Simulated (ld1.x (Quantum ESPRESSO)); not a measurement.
# A PAW potential for beryllium, from input to tests

Do these settings give a usable potential? It is generated, then checked for transferability, scattering, ghosts and hardness.

Program: ld1.x (Quantum ESPRESSO) 7.5. Reference atom: PBEsol, scalar-relativistic, spherical and spin-unpolarised. All values are calculated.

### Step 1. The atom and the settings

Typed settings, in words:

- element: beryllium (Be, Z = 4)
- type: PAW
- frozen core: [He]
- valence charge: 2
- reference configuration: 2s1 2p1
- partial waves: 2s (bound): rcut 1.75, rcutus 2.40 bohr; 2s channel at 0.55 Ry: rcut 1.75, rcutus 2.40 bohr; 2p (bound): rcut 3.20, rcutus 4.40 bohr; 2p channel at 3.55 Ry: rcut 3.20, rcutus 4.40 bohr; 3d channel at 0.1 Ry: rc 3.95 bohr
- local potential: the d channel
- core correction: Bessel-smoothed model core inside 2.05 bohr
- augmentation charge: PSQ, inside the norm-conserving radii

The outer shells as boxes (Hund's rule for the drawing; the calculation is spin-unpolarised):

```
[He] core
2s [↑ ]
2p [↑ ][  ][  ]
```

An earlier all-electron run gives the scale for the radii.

All-electron outer shells of the reference configuration (PBEsol, scalar-relativistic, ld1.x):

| shell | level (eV) | outermost node (bohr) | outermost maximum (bohr) |
| --- | --- | --- | --- |
| 1s | -106.88 | – | 0.27 |
| 2s | -6.10 | 0.59 | 2.04 |
| 2p | -2.50 | – | 2.26 |

### Step 2. Generation

Be.in

```
 &input
   title='Be', zed=4., rel=1, dft='PBESOL', iswitch=3,
   config='[He] 2s1 2p1 3d-2',
   nld=3, rlderiv=4.75, eminld=-2.0, emaxld=5.0, deld=0.02
 /
 &inputp
   pseudotype=3, lpaw=.true., tm=.true., lloc=2,
   nlcc=.true., new_core_ps=.true., rcore=2.05,
   which_augfun='PSQ', rmatch_augfun_nc=.true.,
   file_pseudopw='Be.UPF', file_wfcaegen='ae.wfc', file_wfcncgen='nc.wfc', file_beta='beta', file_chi='chi', file_wfcusgen='us.wfc'
 /
5
2S  1  0   1.00   0.00  1.75  2.40  0.0
2S  1  0   0.00   0.55  1.75  2.40  0.0
2P  2  1   1.00   0.00  3.20  4.40  0.0
2P  2  1   0.00   3.55  3.20  4.40  0.0
3D  3  2  -2.00   0.10  3.95  3.95  0.0
 &test
   configts(1)='2s1 2p1'
 /
```

Launch:

```sh
$ ld1.x < Be.in > Be.out
```

What the program wrote to Be.out (without the banner and most projector matrices):

```text
     Program LD1 v.7.5
     --------------------------- All-electron run ----------------------------

     Be
     scalar relativistic calculation

     atomic number is  4.00
     dft =PBESOL   lsd =0 sic =0 latt =0  beta=0.20 tr2=1.0E-14
     Exchange-correlation= PBESOL
                           (   1   4  10   8   0   0   0)
     mesh =1041 r(mesh) = 100.85720 a.u. xmin = -7.00 dx = 0.01250
     1 Ry =  13.60569312 eV, c = 137.03599908

     n l     nl                  e(Ry)          e(Ha)          e(eV)
     1 0     1S 1( 2.00)        -7.8558        -3.9279      -106.8840
     2 0     2S 1( 1.00)        -0.4487        -0.2244        -6.1052
     2 1     2P 1( 1.00)        -0.1834        -0.0917        -2.4957

     final scf error:  1.0E-15 reached in  19 iterations

     Etot =     -28.806316 Ry,     -14.403158 Ha,    -391.929902 eV

     Ekin =      28.650010 Ry,      14.325005 Ha,     389.803245 eV
     Encl =     -66.285238 Ry,     -33.142619 Ha,    -901.856606 eV
     Eh   =      13.966516 Ry,       6.983258 Ha,     190.024135 eV
     Exc  =      -5.137605 Ry,      -2.568802 Ha,     -69.900675 eV

     normalization and overlap integrals

     s(1S/1S) =  1.000000  <r> =   0.4215  <r2> =    0.2423  r(max) =   0.2661
     s(2S/2S) =  1.000000  <r> =   2.5838  <r2> =    8.0012  r(max) =   2.0415
     s(2P/2P) =  1.000000  <r> =   3.1093  <r2> =   12.2638  r(max) =   2.2563

     ------------------------ End of All-electron run ------------------------

     --------------------- Generating PAW atomic setup --------------------

      Generating local pot.: lloc=2, matching radius rcloc =   3.9500

      Computing core charge for nlcc:

       r > 2.07 : true rho core
      Core charge pseudized with two Bessel functions
      Integrated core pseudo-charge :   0.03
      Wfc-us  2S rcutus= 2.372  Estimated cut-off energy=     8.16 Ry
      Wfc-us  2S rcutus= 2.372  Estimated cut-off energy=    11.37 Ry
      Wfc-us  2P rcutus= 4.431  Estimated cut-off energy=     4.09 Ry
      Wfc-us  2P rcutus= 4.431  Estimated cut-off energy=     5.18 Ry

     Required augmentation: PSQ   radius:    4.400000

     Q pseudized with Bessel functions
     Expected ecutrho=      60.1651 due to l1=  0   l2=  1

     Estimated PAW energy =   -6.075840 Ryd

     The PAW screened D coefficients
     0.23869     0.19062     0.00000     0.00000
     0.19062     0.15715     0.00000     0.00000
     0.00000     0.00000    -0.11072    -0.06722
     0.00000     0.00000    -0.06722    -0.40277

     The PAW descreened D coefficients (US)
     0.12583     0.08512     0.00000     0.00000
     0.08512     0.05715     0.00000     0.00000
     0.00000     0.00000     0.22797     0.55143
     0.00000     0.00000     0.55143     1.11271

     ------------------- End of pseudopotential generation -------------------

     [... the all-electron block is printed once more ...]


     Computing logarithmic derivative in   4.74682
     Computing logarithmic derivative in   4.74682
     Computing the partial wave expansion
     R is outside the sphere for l=    0 j= 0.00
     R is outside the sphere for l=    0 j= 0.00
     R is outside the sphere for l=    1 j= 0.00
     R is outside the sphere for l=    1 j= 0.00
       no projector for channel:   2

     ---------------------- Testing the pseudopotential ----------------------

     Be
     scalar relativistic calculation

     atomic number is  4.00   valence charge is  2.00
     dft = SLA  PW   PSX  PSC   lsd =0 sic =0 latt =0  beta=0.20 tr2=1.0E-14
     mesh =1041 r(mesh) = 100.85720 xmin = -7.00 dx = 0.01250

     n l     nl             e AE (Ry)        e PS (Ry)    De AE-PS (Ry)
     1 0     2S   1( 1.00)       -0.44872       -0.44872        0.00000
     2 1     2P   1( 1.00)       -0.18343       -0.18343        0.00000

     eps = 8.1E-15  iter =  1

     Etot =     -28.806316 Ry,     -14.403158 Ha,    -391.929902 eV
     Etotps =    -6.075840 Ry,      -3.037920 Ha,     -82.666018 eV

     Ekin =       1.904964 Ry,       0.952482 Ha,      25.918357 eV
     Encl =      -4.133453 Ry,      -2.066726 Ha,     -56.238490 eV
     Ehrt =       1.290253 Ry,       0.645127 Ha,      17.554790 eV
     Ecxc =      -5.137605 Ry,      -2.568802 Ha,     -69.900675 eV
     (Ecc =      -0.007045 Ry,      -0.003523 Ha,      -0.095859 eV)

     ---------------------- End of pseudopotential test ----------------------
```

It took 1.4 s on 1 thread of Neoverse-V2, shared host. (Generation and the later configuration tests together.)

Partial waves on a coarse radial grid (AE all-electron, PS pseudo):

```
r (bohr)    2s AE   2s PS   2p AE   2p PS
   0.220  -0.2551  0.1261  0.0509  0.0079
   0.440  -0.1380  0.2461  0.1438  0.0310
   0.660   0.0602  0.3547  0.2382  0.0676
   0.880   0.2475  0.4478  0.3213  0.1153
   1.100   0.3976  0.5228  0.3901  0.1706
   1.320   0.5082  0.5786  0.4459  0.2298
   1.540   0.5815  0.6160  0.4880  0.2892
   1.760   0.6228  0.6363  0.5168  0.3450
   1.980   0.6382  0.6417  0.5337  0.3940
   2.200   0.6339  0.6342  0.5406  0.4340
   2.420   0.6152  0.6152  0.5391  0.4631
   2.640   0.5865  0.5865  0.5308  0.4809
   2.860   0.5513  0.5513  0.5173  0.4876
   3.080   0.5123  0.5123  0.4997  0.4842
   3.300   0.4715  0.4715  0.4791  0.4725
   3.520   0.4306  0.4306  0.4565  0.4546
   3.740   0.3906  0.3906  0.4326  0.4325
   3.960   0.3523  0.3523  0.4080  0.4082
   4.180   0.3162  0.3162  0.3832  0.3833
   4.400   0.2827  0.2827  0.3588  0.3588
   4.620   0.2517  0.2517  0.3349  0.3349
   4.840   0.2235  0.2235  0.3118  0.3118
   5.060   0.1980  0.1980  0.2897  0.2897
   5.280   0.1749  0.1749  0.2686  0.2686
   5.500   0.1543  0.1543  0.2488  0.2488
   5.720   0.1359  0.1359  0.2301  0.2301
```

### Step 3. Configuration tests

Be.test.in

```
 &input
   title='Be', zed=4., rel=1, dft='PBESOL', iswitch=2,
   config='[He] 2s1 2p1 3d-2'
 /
 &test
   file_pseudo='Be.UPF', nconf=6,
   configts(1)='2s1 2p1',
   configts(2)='2s2 2p0',
   configts(3)='2s1 2p0',
   configts(4)='2s1.5 2p0',
   configts(5)='2s0 2p1',
   configts(6)='2s0 2p2'
 /
```

Launch:

```sh
$ ld1.x < Be.test.in > Be.test.out
```

Be.test.out, the pseudopotential blocks, each with the warnings that came before it:

```text
     ---------------------- Testing the pseudopotential ----------------------

     Be
     scalar relativistic calculation

     atomic number is  4.00   valence charge is  2.00
     dft =SLA  PW   PSX  PSC   lsd =0 sic =0 latt =0  beta=0.20 tr2=1.0E-14
     mesh =1041 r(mesh) = 100.85720 xmin = -7.00 dx = 0.01250

     n l     nl             e AE (Ry)        e PS (Ry)    De AE-PS (Ry)
     1 0     2S   1( 1.00)       -0.44872       -0.44872        0.00000
     2 1     2P   1( 1.00)       -0.18343       -0.18343        0.00000

     eps = 7.1E-15  iter =  1

     Etot =     -28.806316 Ry,     -14.403158 Ha,    -391.929901 eV
     Etotps =    -6.075840 Ry,      -3.037920 Ha,     -82.666018 eV

     Ekin =       1.904964 Ry,       0.952482 Ha,      25.918357 eV
     Encl =      -4.133453 Ry,      -2.066726 Ha,     -56.238490 eV
     Ehrt =       1.290253 Ry,       0.645127 Ha,      17.554790 eV
     Ecxc =      -5.137605 Ry,      -2.568802 Ha,     -69.900675 eV
     (Ecc =      -0.007045 Ry,      -0.003523 Ha,      -0.095859 eV)

     ---------------------- End of pseudopotential test ----------------------

     ---------------------- Testing the pseudopotential ----------------------

     Be
     [...]
     n l     nl             e AE (Ry)        e PS (Ry)    De AE-PS (Ry)
     1 0     2S   1( 2.00)       -0.40742       -0.40735       -0.00007
     2 1     2P   1( 0.00)       -0.14467       -0.14452       -0.00015

     eps = 9.3E-15  iter = 54

     Etot =     -29.070470 Ry,     -14.535235 Ha,    -395.523897 eV
     Etotps =    -6.339963 Ry,      -3.169981 Ha,     -86.259585 eV
     dEtot_ae =      -0.264154 Ry
     dEtot_ps =      -0.264122 Ry,   Delta E=      -0.000031 Ry

     [...]
     ---------------------- End of pseudopotential test ----------------------

     Warning: convergence not achieved
     ---------------------- Testing the pseudopotential ----------------------

     Be
     [...]
     n l     nl             e AE (Ry)        e PS (Ry)    De AE-PS (Ry)
     1 0     2S   1( 1.00)       -0.99787       -0.99809        0.00022
     2 1     2P   1( 0.00)       -0.70944       -0.69518       -0.01426  !

     eps = 2.5E-13  iter =201

     Etot =     -28.375343 Ry,     -14.187671 Ha,    -386.066204 eV
     Etotps =    -5.644825 Ry,      -2.822412 Ha,     -76.801756 eV
     dEtot_ae =       0.430974 Ry
     dEtot_ps =       0.431015 Ry,   Delta E=      -0.000042 Ry

     [...]
     ---------------------- End of pseudopotential test ----------------------

     ---------------------- Testing the pseudopotential ----------------------

     Be
     [...]
     n l     nl             e AE (Ry)        e PS (Ry)    De AE-PS (Ry)
     1 0     2S   1( 1.50)       -0.69132       -0.69129       -0.00003
     2 1     2P   1( 0.00)       -0.41076       -0.40805       -0.00271

     eps = 8.8E-15  iter = 57

     Etot =     -28.796960 Ry,     -14.398480 Ha,    -391.802605 eV
     Etotps =    -6.066480 Ry,      -3.033240 Ha,     -82.538663 eV
     dEtot_ae =       0.009356 Ry
     dEtot_ps =       0.009360 Ry,   Delta E=      -0.000004 Ry

     [...]
     ---------------------- End of pseudopotential test ----------------------

     ---------------------- Testing the pseudopotential ----------------------

     Be
     [...]
     n l     nl             e AE (Ry)        e PS (Ry)    De AE-PS (Ry)
     1 0     2S   1( 0.00)       -1.00310       -1.02889        0.02579  !
     2 1     2P   1( 1.00)       -0.71740       -0.73265        0.01524  !

     eps = 7.8E-15  iter = 16

     Etot =     -28.088202 Ry,     -14.044101 Ha,    -382.159458 eV
     Etotps =    -5.345004 Ry,      -2.672502 Ha,     -72.722485 eV
     dEtot_ae =       0.718114 Ry
     dEtot_ps =       0.730836 Ry,   Delta E=      -0.012722 Ry

     [...]
     ---------------------- End of pseudopotential test ----------------------

     ---------------------- Testing the pseudopotential ----------------------

     Be
     [...]
     n l     nl             e AE (Ry)        e PS (Ry)    De AE-PS (Ry)
     1 0     2S   1( 0.00)       -0.48015       -0.48307        0.00293
     2 1     2P   1( 2.00)       -0.21388       -0.21641        0.00253

     eps = 1.2E-15  iter = 11

     Etot =     -28.540426 Ry,     -14.270213 Ha,    -388.312281 eV
     Etotps =    -5.809765 Ry,      -2.904883 Ha,     -79.045884 eV
     dEtot_ae =       0.265890 Ry
     dEtot_ps =       0.266075 Ry,   Delta E=      -0.000185 Ry

     [...]
     ---------------------- End of pseudopotential test ----------------------
```

The tests as a table, with energies relative to 2s1 2p1. A star marks tests that logged a warning.

```csv
valence configuration,charge,ΔE all-electron (eV),error AE − PS (meV)
2s2 2p0,0,-3.594,-0.4
2s1 2p0 *,+1,5.864,-0.6
2s1.5 2p0,+0.5,0.127,-0.1
2s0 2p1,+1,9.770,-173
2s0 2p2,0,3.618,-2.5
```

### Step 4. Scattering by logarithmic derivatives

Taken from the files of the generation run. The phase is arctan(r·u′/u) with u = r·R, unwrapped, with energies in Ry. A pole is an energy at which the radial function vanishes at the test radius. The pseudo phase is shifted by a multiple of π to meet the all-electron one at the reference energy. Levels narrower than the energy grid can be missing from the poles. The last column is the largest difference on the grid between −1 and +1 Ry.

| channel | radius (bohr) | reference (Ry) | poles AE | poles PS | window around the reference with phases within 0.05 rad (Ry) | largest difference near zero (rad) |
| --- | --- | --- | --- | --- | --- | --- |
| s | 4.75 | -0.45 | -0.37, 1.26, 3.90 | -0.37, 1.27, 3.88 | below 2.3 | 0.000 |
| p | 4.75 | -0.18 | -0.06, 1.33, 3.66 | -0.04, 3.40, 3.71 | -0.2 to 0.0 | 2.328 |
| d | 4.75 | 0.10 | 0.85, 2.78 | 0.86, 2.89 | below 1.5 | 0.003 |

Phases (rad) along the scan:

```
E (Ry)    p AE    p PS    s AE    s PS
 -2.00   1.417   1.419   1.412   1.412
 -1.52   1.392   1.397   1.383   1.383
 -1.04   1.347   1.357   1.326   1.326
 -0.56   1.224   1.250   0.858   0.858
 -0.08  -1.536  -1.506  -1.869  -1.869
  0.40  -2.267  -1.825  -3.330  -3.330
  0.88  -4.485  -2.156  -4.572  -4.572
  1.36  -4.720  -3.700  -4.736  -4.736
  1.84  -4.866  -4.418  -4.862  -4.860
  2.32  -5.708  -4.577  -5.376  -5.337
  2.80  -7.653  -4.646  -7.572  -7.559
  3.28  -7.800  -4.691  -7.770  -7.768
  3.76  -7.866  -7.857  -7.839  -7.840
  4.24  -7.927  -7.888  -7.888  -7.894
  4.72  -8.050  -7.921  -7.949  -7.978
```

### Step 5. Cutoff and ghost test in a Bessel basis

This step uses the generator's waves and projectors in a separate script. Basis: spherical Bessel functions vanishing at 20 bohr, q² up to the cutoff; potential fixed at the reference.

All-electron valence levels (Ry): 2s -0.4487, 2p -0.1834. The lowest levels of each channel (Ry) by cutoff; the last column sums, over occupied levels, occupation times the distance from the level at 400 Ry. A positive value at high cutoff is not a bound level.

```
cutoff (Ry)     s #1     p #1    d #1    f #1  Σ f·Δε (mRy)
          6  -0.4486  -0.1834  0.0523  0.1035           0.2
          8  -0.4487  -0.1834  0.0523  0.1035           0.0
         10  -0.4487  -0.1834  0.0523  0.1035           0.0
        400  -0.4487  -0.1834  0.0523  0.1035           0.0
```

The sum stays within 10 mRy from 6 Ry or less and within 1 mRy from 6 Ry or less. The sum leaves out empty levels, which can need more. Ghost test: no level below the all-electron spectrum of its channel (s, p, d, f tested).

### Step 6. Outcome

```
                                                quantity                          value
               cutoffs for 10 and 1 mRy, occupied levels  6 Ry or less and 6 Ry or less
                                            bound ghosts                     none found
                            largest test error (AE − PS)          -173 meV, for 2s0 2p1
largest phase difference near zero energy, channels read                      2.328 rad
         lowest eigenvalue of the overlap (Bessel basis)                      0.103 (p)
               density cutoff estimated by the generator                          60 Ry
```

**Reading.** By total energies transferability is poor: the largest error is 173 meV on 9.8 eV, for 2s0 2p1. It counts as soft on the atom at that tolerance, with 6 Ry or less needed at the looser tolerance. The Bessel-basis test finds no level below the valence levels. Near zero energy the largest phase difference among the channels read is 2.33 rad, in the p channel.
